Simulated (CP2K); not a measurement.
# BH3O3 (boric acid): AM1

What is the energy change on altering one bond length of BH3O3 (boric acid) at AM1? 

The calculation is run with CP2K 2026.2.

2 further runs of the same task are left out: 1 that didn't finish, 1 set aside as unsound or not needed.

## 1. The system as given

The species is BH3O3 (7 atoms), meant as a singlet with charge 0. As SMILES, `OB(O)O`. Geometry: relaxed at PBE0-D4/def2-TZVP. This is a higher conformer, about 20 kJ/mol above the lowest found by a separate search.

Bond lengths: O1–B2 1.367 Å, B2–O3 1.360 Å, B2–O4 1.376 Å, O1–H5 0.957 Å, O3–H6 0.959 Å, O4–H7 0.957 Å. Angles: O1–B2–O3 116.5°, O1–B2–O4 125.2°, O3–B2–O4 118.3°, B2–O1–H5 115.3°, B2–O3–H6 111.6°, B2–O4–H7 115.8°.

## 2. A single-point energy at AM1

File molecule.inp:

```
&FORCE_EVAL
  METHOD QS
  &DFT
    &QS
      METHOD AM1
      EPS_DEFAULT 1.0E-10
      &SE
        &COULOMB
          CUTOFF [angstrom] 50
          RC_RANGE [angstrom] 0
        &END COULOMB
        &EXCHANGE
          CUTOFF [angstrom] 50
          RC_RANGE [angstrom] 0
        &END EXCHANGE
      &END SE
    &END QS
    &POISSON
      PERIODIC NONE
      POISSON_SOLVER ANALYTIC
    &END POISSON
    &SCF
      SCF_GUESS ATOMIC
      EPS_SCF 1.0E-07
      MAX_SCF 80
      ADDED_MOS 2
      &DIAGONALIZATION
        ALGORITHM STANDARD
      &END DIAGONALIZATION
      &MIXING
        METHOD DIRECT_P_MIXING
        ALPHA 0.4
      &END MIXING
    &END SCF
    &PRINT
      &MOMENTS
        PERIODIC F
        REFERENCE COM
        MAX_MOMENT 1
      &END MOMENTS
      &MO ON
        ENERGIES T
        OCCUPATION_NUMBERS T
        NDIGITS 6
        &EACH
          QS_SCF 0
        &END EACH
        ADD_LAST NUMERIC
      &END MO
      &HIRSHFELD OFF
      &END HIRSHFELD
    &END PRINT
  &END DFT
  &SUBSYS
    &CELL
      ABC 12.7 12.1 13.1
      PERIODIC NONE
    &END CELL
    &COORD
      O     -1.109700     0.802600     0.321900
      B     -0.012200    -0.006800     0.228700
      O      0.501200    -0.469300     1.400100
      O      0.600700    -0.381300    -0.945400
      H     -1.457400     1.118600    -0.511500
      H      1.266800    -1.028200     1.254500
      H      0.210500    -0.035700    -1.748300
    &END COORD
    &TOPOLOGY
      &CENTER_COORDINATES
      &END CENTER_COORDINATES
    &END TOPOLOGY
  &END SUBSYS
&END FORCE_EVAL

&GLOBAL
  PROJECT molecule
  RUN_TYPE ENERGY
  PRINT_LEVEL MEDIUM
&END GLOBAL
```

Launch:

```console
$ OMP_NUM_THREADS=1 cp2k.psmp molecule.inp > molecule.out
```

Standard output:

```text
CP2K| version string:                                       CP2K version 2026.2
 CP2K| Input file name                                              molecule.inp

 GLOBAL| Basis set file name                                           BASIS_SET
 GLOBAL| Potential file name                                           POTENTIAL
 GLOBAL| Coordinate file name                                      __STD_INPUT__
 GLOBAL| Method name                                                        CP2K
 GLOBAL| Project name                                                   molecule
 GLOBAL| Run type                                                         ENERGY
 GLOBAL| FFT library                                                       FFTW3
 GLOBAL| Diagonalization library                                       ScaLAPACK
 GLOBAL| Global print level                                               MEDIUM
 GLOBAL| Total number of message passing processes                             1
 GLOBAL| Number of threads for this process                                    1
 GLOBAL| CPU model name                                                  UNKNOWN

 CELL| Volume [angstrom^3]:                                          2013.077000
 CELL| Vector a [angstrom]:      12.700     0.000     0.000   |a| =    12.700000
 CELL| Vector b [angstrom]:       0.000    12.100     0.000   |b| =    12.100000
 CELL| Vector c [angstrom]:       0.000     0.000    13.100   |c| =    13.100000
 CELL| Angle (b,c), alpha [degree]:                                    90.000000
 CELL| Angle (a,c), beta  [degree]:                                    90.000000
 CELL| Angle (a,b), gamma [degree]:                                    90.000000
 CELL| Numerically orthorhombic:                                             YES
 CELL| Periodicity                                                          NONE

 GENERATE|  Preliminary Number of Bonds generated:                             0
 GENERATE|  Achieved consistency in connectivity generation.

                                   2008 - 2015

 SEMIEMPIRICAL|                             Coulomb Integral cutoff/taper values
 SEMIEMPIRICAL| Cutoff [a.u.]                                             94.486
 SEMIEMPIRICAL| Taper  [a.u.]                                             94.486
 SEMIEMPIRICAL| Range  [a.u.]                                              0.000

 SEMIEMPIRICAL|                            Exchange Integral cutoff/taper values
 SEMIEMPIRICAL| Cutoff [a.u.]                                             94.486
 SEMIEMPIRICAL| Taper  [a.u.]                                             94.486
 SEMIEMPIRICAL| Range  [a.u.]                                              0.000

 ATOMIC KIND INFORMATION

  1. Atomic kind: O                                     Number of atoms:       3

     Orbital Basis Set                                             Oxygen_STO-6G

       Number of orbital shell sets:                                           2
       Number of orbital shells:                                               2
       Number of primitive Cartesian functions:                               12
       Number of Cartesian basis functions:                                    4
       Number of spherical basis functions:                                    4
       Norm type:                                                              2

     AE Potential information for                                         Oxygen
       Gaussian exponent of the core charge distribution:               3.753049
       Electronic configuration (s p d ...):                       2   4   0   0

  2. Atomic kind: B                                     Number of atoms:       1

     Orbital Basis Set                                              Boron_STO-6G

       Number of orbital shell sets:                                           2
       Number of orbital shells:                                               2
       Number of primitive Cartesian functions:                               12
       Number of Cartesian basis functions:                                    4
       Number of spherical basis functions:                                    4
       Norm type:                                                              2

     AE Potential information for                                          Boron
       Gaussian exponent of the core charge distribution:               2.974420
       Electronic configuration (s p d ...):                       2   1   0   0

  3. Atomic kind: H                                     Number of atoms:       3

     Orbital Basis Set                                           Hydrogen_STO-6G

       Number of orbital shell sets:                                           1
       Number of orbital shells:                                               1
       Number of primitive Cartesian functions:                                6
       Number of Cartesian basis functions:                                    1
       Number of spherical basis functions:                                    1
       Norm type:                                                              2

     AE Potential information for                                       Hydrogen
       Gaussian exponent of the core charge distribution:              12.500000
       Electronic configuration (s p d ...):                       1   0   0   0

 MOLECULE KIND INFORMATION

 All atoms are their own molecule, skipping detailed information

 TOTAL NUMBERS AND MAXIMUM NUMBERS

  Total number of            - Atomic kinds:                                   3
                             - Atoms:                                          7
                             - Shell sets:                                    11
                             - Shells:                                        11
                             - Primitive Cartesian functions:                 66
                             - Cartesian basis functions:                     19
                             - Spherical basis functions:                     19

  Maximum angular momentum of the orbital basis functions:                     1

 MODULE QUICKSTEP: ATOMIC COORDINATES IN ANGSTROM

   Atom Kind Element         X             Y             Z       Z(eff)     Mass
      1    1 O     8      5.335600      6.807400      7.046000   6.0000  15.9994
      2    2 B     5      6.433100      5.998000      6.952800   3.0000  10.8110
      3    1 O     8      6.946500      5.535500      8.124200   6.0000  15.9994
      4    1 O     8      7.046000      5.623500      5.778700   6.0000  15.9994
      5    3 H     1      4.987900      7.123400      6.212600   1.0000   1.0079
      6    3 H     1      7.712100      4.976600      7.978600   1.0000   1.0079
      7    3 H     1      6.655800      5.969100      4.975800   1.0000   1.0079

 SCF PARAMETERS         Density guess:                                    ATOMIC
                        --------------------------------------------------------
                        max_scf:                                              80
                        max_scf_history:                                       0
                        max_diis:                                              4
                        --------------------------------------------------------
                        eps_scf:                                        1.00E-07
                        eps_scf_history:                                0.00E+00
                        eps_diis:                                       1.00E-01
                        eps_eigval:                                     1.00E-05
                        --------------------------------------------------------
                        level_shift [a.u.]:                             0.000000
                        added MOs                                         2    0
                        --------------------------------------------------------
                        Mixing method:                           DIRECT_P_MIXING
                        --------------------------------------------------------
                        No outer SCF

 PW_GRID| Information for grid number                                          1
 PW_GRID| Cutoff [a.u.]                                                      1.0
 PW_GRID| spherical cutoff:                                                   NO
 PW_GRID|   Bounds   1             -6       5                Points:          12
 PW_GRID|   Bounds   2             -6       5                Points:          12
 PW_GRID|   Bounds   3             -6       5                Points:          12
 PW_GRID| Volume element (a.u.^3)   7.862         Volume (a.u.^3)     13584.9171
 PW_GRID| Grid span                                                    FULLSPACE

 POISSON| Solver                                                        ANALYTIC
 POISSON| Periodicity                                                       NONE

 Extrapolation method: initial_guess

 Number of electrons:                                                         24
 Number of occupied orbitals:                                                 12
 Number of molecular orbitals:                                                14

 Number of orbital functions:                                                 19
 Number of independent orbital functions:                                     19

 SCF WAVEFUNCTION OPTIMIZATION

  Step     Update method      Time    Convergence         Total energy    Change
  ------------------------------------------------------------------------------
     1 P_Mix/Diag. 0.40E+00    0.0     0.74091340       -33.5279955646 -3.35E+01
     2 P_Mix/Diag. 0.40E+00    0.0     0.48264071       -35.6209231096 -2.09E+00
     3 P_Mix/Diag. 0.40E+00    0.0     0.30943766       -37.0722115725 -1.45E+00
     4 P_Mix/Diag. 0.40E+00    0.0     0.19762592       -38.0209412763 -9.49E-01
     5 P_Mix/Diag. 0.40E+00    0.0     0.12642838       -38.6216571071 -6.01E-01
     6 P_Mix/Diag. 0.40E+00    0.0     0.08129660       -38.9951033621 -3.73E-01
     7 DIIS/Diag.  0.83E-02    0.0     0.08036254       -39.2247330638 -2.30E-01
     8 DIIS/Diag.  0.11E-02    0.0     0.00306272       -39.5811524038 -3.56E-01
     9 DIIS/Diag.  0.69E-03    0.0     0.00251462       -39.5811552105 -2.81E-06
    10 DIIS/Diag.  0.84E-03    0.0     0.00160458       -39.5811507425  4.47E-06
    11 DIIS/Diag.  0.35E-03    0.0     0.00071222       -39.5811579890 -7.25E-06
    12 DIIS/Diag.  0.19E-04    0.0     0.00004429       -39.5811588716 -8.83E-07
    13 DIIS/Diag.  0.23E-05    0.0     0.00000348       -39.5811588738 -2.15E-09
    14 DIIS/Diag.  0.68E-06    0.0     0.00000125       -39.5811588738 -4.15E-11
    15 DIIS/Diag.  0.97E-07    0.0     0.00000016       -39.5811588738 -6.17E-12
    16 DIIS/Diag.  0.56E-07    0.0     0.00000012       -39.5811588738 -9.24E-14
    17 DIIS/Diag.  0.34E-07    0.0     0.00000003       -39.5811588738 -7.11E-14

  *** SCF run converged in    17 steps ***

  Core-core repulsion energy [eV]:                           1520.13056422725936
  Core Hamiltonian energy [eV]:                             -1791.41727381450278
  Two-electron integral energy [eV]:                        -1611.54279603213354
  Electronic energy [eV]:                                   -2597.18867183056955

  Total energy [eV]:                                        -1077.05810760331019

  Atomic reference energy [eV]:                              1066.61585105857125
  Heat of formation [kcal/mol]:                              -240.80417560178361

 MO| EIGENVALUES AND OCCUPATION NUMBERS
 MO|
 MO|  Index      Eigenvalue [a.u.]        Eigenvalue [eV]             Occupation
 MO|      1              -1.424754             -38.769534               2.000000
 MO|      2              -1.360956             -37.033497               2.000000
 MO|      3              -1.345920             -36.624340               2.000000
 MO|      4              -0.821840             -22.363413               2.000000
 MO|      5              -0.742298             -20.198957               2.000000
 MO|      6              -0.651340             -17.723849               2.000000
 MO|      7              -0.610981             -16.625647               2.000000
 MO|      8              -0.569929             -15.508568               2.000000
 MO|      9              -0.537771             -14.633494               2.000000
 MO|     10              -0.485787             -13.218928               2.000000
 MO|     11              -0.469709             -12.781433               2.000000
 MO|     12              -0.461906             -12.569095               2.000000
 MO|     13               0.069362               1.887445               0.000000
 MO|     14               0.118737               3.230989               0.000000
 MO| Sum:                                                              24.000000
 MO| E(Fermi):           -0.461906 a.u.        -12.569095 eV
 MO| Band gap:            0.531268 a.u.         14.456540 eV

 POPULATION ANALYSIS

  # Atom   Element   Kind        Atomic population                    Net charge
       1      O         1                 6.312752                     -0.312752
       3      O         1                 6.274477                     -0.274477
       4      O         1                 6.372076                     -0.372076
       2      B         2                 2.743105                      0.256895
       5      H         3                 0.771347                      0.228653
       6      H         3                 0.758017                      0.241983
       7      H         3                 0.768226                      0.231774
 # Total charge                          24.000000                      0.000000

 SE_DIPOLE| Dipole type                                             non-periodic
 SE_DIPOLE| Moment [a.u.]          -0.00486263      -0.06990141       1.06269664
 SE_DIPOLE| Moment [Debye]         -0.01235958      -0.17767165       2.70110518
 SE_DIPOLE| Derivative [a.u.]       0.00000000       0.00000000       0.00000000

 ENERGY| Total FORCE_EVAL ( QS ) energy [hartree]            -39.581158873836706

 MEMORY| Estimated peak process memory [MiB]                                 138

 -------------------------------------------------------------------------------
 ----                             MULTIGRID INFO                            ----
 -------------------------------------------------------------------------------
 total grid count     :           930              cutoff [a.u.]            1.00

 -------------------------------------------------------------------------------
 -                                                                             -
 -                                T I M I N G                                  -
 -                                                                             -
 -------------------------------------------------------------------------------
 SUBROUTINE                       CALLS  ASD         SELF TIME        TOTAL TIME
                                MAXIMUM       AVERAGE  MAXIMUM  AVERAGE  MAXIMUM
 CP2K                                 1  1.0    0.003    0.003    0.031    0.031
 qs_energies                          1  2.0    0.000    0.000    0.024    0.024
 scf_env_do_scf                       1  3.0    0.000    0.000    0.023    0.023
 scf_env_do_scf_inner_loop           17  4.0    0.001    0.001    0.023    0.023
 qs_scf_new_mos                      17  5.0    0.000    0.000    0.016    0.016
 calculate_dm_sparse                 17  6.0    0.000    0.000    0.010    0.010
 cp_dbcsr_plus_fm_fm_t               17  7.0    0.000    0.000    0.010    0.010
 dbcsr_multiply_generic              17  8.0    0.000    0.000    0.007    0.007
 qs_ks_update_qs_env                 17  5.0    0.000    0.000    0.005    0.005
 rebuild_ks_matrix                   17  6.0    0.000    0.000    0.004    0.004
 build_se_fock_matrix                17  7.0    0.000    0.000    0.004    0.004
 make_m2s                            34  9.0    0.000    0.000    0.004    0.004
 build_fock_matrix_coulomb           17  8.0    0.001    0.001    0.003    0.003
 qs_init_subsys                       1  2.0    0.001    0.001    0.003    0.003
 dbcsr_finalize                     302 10.2    0.001    0.001    0.003    0.003
 -------------------------------------------------------------------------------

 -------------------------------------------------------------------------------
```

It took 0.26 s on 1 thread of Arm Neoverse V1, shared host.

[end of part 1 of 2]
